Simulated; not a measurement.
**HfTiO4: the cell at several levels of theory**

Cell and atoms of HfTiO4 built on the cubic fluorite host prototype are relaxed in turn with PBE, r2SCAN and PBEsol. This is a trial cell built on a prototype, not taken from a measured structure, and it needn't be the compound's ground state.

Program: an electronic-structure code. PAW datasets, plane waves, zero pressure. (Calculated; spin-unpolarised; the phase may be known or hypothetical.)

## Step 1: The cell

This is the cell as the run starts from it, not yet at rest; its lengths are not the crystal's.

It is trigonal, R-3m (No. 166); a = 3.485 Å, c = 17.075 Å in the conventional setting, 9.98 Å³ an atom. Near Ti stand 8 O at 2.13 Å; near O stand 1 Ti at 2.13 Å and 3 Hf at 2.13 Å; near O stand 1 Hf at 2.13 Å and 3 Ti at 2.13 Å; near Hf stand 8 O at 2.13 Å.

Structure file:

Space group R-3m:H (No. 166). a = 3.485 Å, b = 3.485 Å, c = 17.075 Å, α = 90.00°, β = 90.00°, γ = 120.00°
```tsv
atom	site	symmetry	x	y	z
Ti	3a	-3m	0.0000	0.0000	0.0000
O	6c	3m	0.0000	0.0000	0.1250
O	6c	3m	0.3333	0.6667	0.0417
Hf	3b	-3m	0.3333	0.6667	0.1667
```

## Step 2: Relaxing with PBE

Contents of input.yaml:

```yaml
crystal:
  lattice:
    - [1.74274552, 1.00617459, 5.69178302]
    - [-1.74274552, 1.00617459, 5.69178302]
    - [0.0, -2.01234919, 5.69178302]
  atoms:
    - { symbol: Ti, position: [0.0, 0.0, 0.0] }
    - { symbol: O, position: [0.125, 0.125, 0.125] }
    - { symbol: O, position: [0.375, 0.375, 0.375] }
    - { symbol: Hf, position: [0.5, 0.5, 0.5] }
    - { symbol: O, position: [0.625, 0.625, 0.625] }
    - { symbol: O, position: [0.875, 0.875, 0.875] }
kpoints:
  mp_grid: { grid: [8, 8, 8] }
hamiltonian:
  xc: pbe
scf:
  occupations: { method: fermi_dirac, width: 0.02 }
relax:
  f_tol: 0.005
  cell: {}
```

On the command line:

```bash
$ dft run input.yaml --threads 4 --pin off --max-ram 6451MiB --backend cpu --events-out ev --progress --plain --runs-dir out
```

The runs that follow: r2SCAN: cell and atoms; PBEsol: cell and atoms.

Q: Predict the outcome of this session. Wanted: for each run, a; c; volume; space group; SCF geometries.

**Answer**, as computed:

```
 level  a (Å)   c (Å)  volume (Å³/atom)  space group  SCF geometries
   PBE  3.537  16.997            10.232         R-3m               9
r2SCAN  3.509  16.876             9.999         R-3m               5
PBEsol  3.499  16.808             9.903         R-3m               7
```

What this shows: From the start to the first minimum the volume moved by +2.5 %. The volume runs from PBEsol (least) to PBE (most), a spread of 3.3 %, or 1.1 % in length if all axes shared it alike.

Wall time of the runs with 6 atoms in the input: PBEsol relaxation, 17 s; PBE relaxation, 20 s; r2SCAN relaxation, 22 s. They ran on 4 threads of Intel Xeon Platinum 8259CL (Skylake/Cascade Lake). The times give a sense of scale, and aren't a controlled comparison. The machines were shared, so the times are rough. The program was a development build.
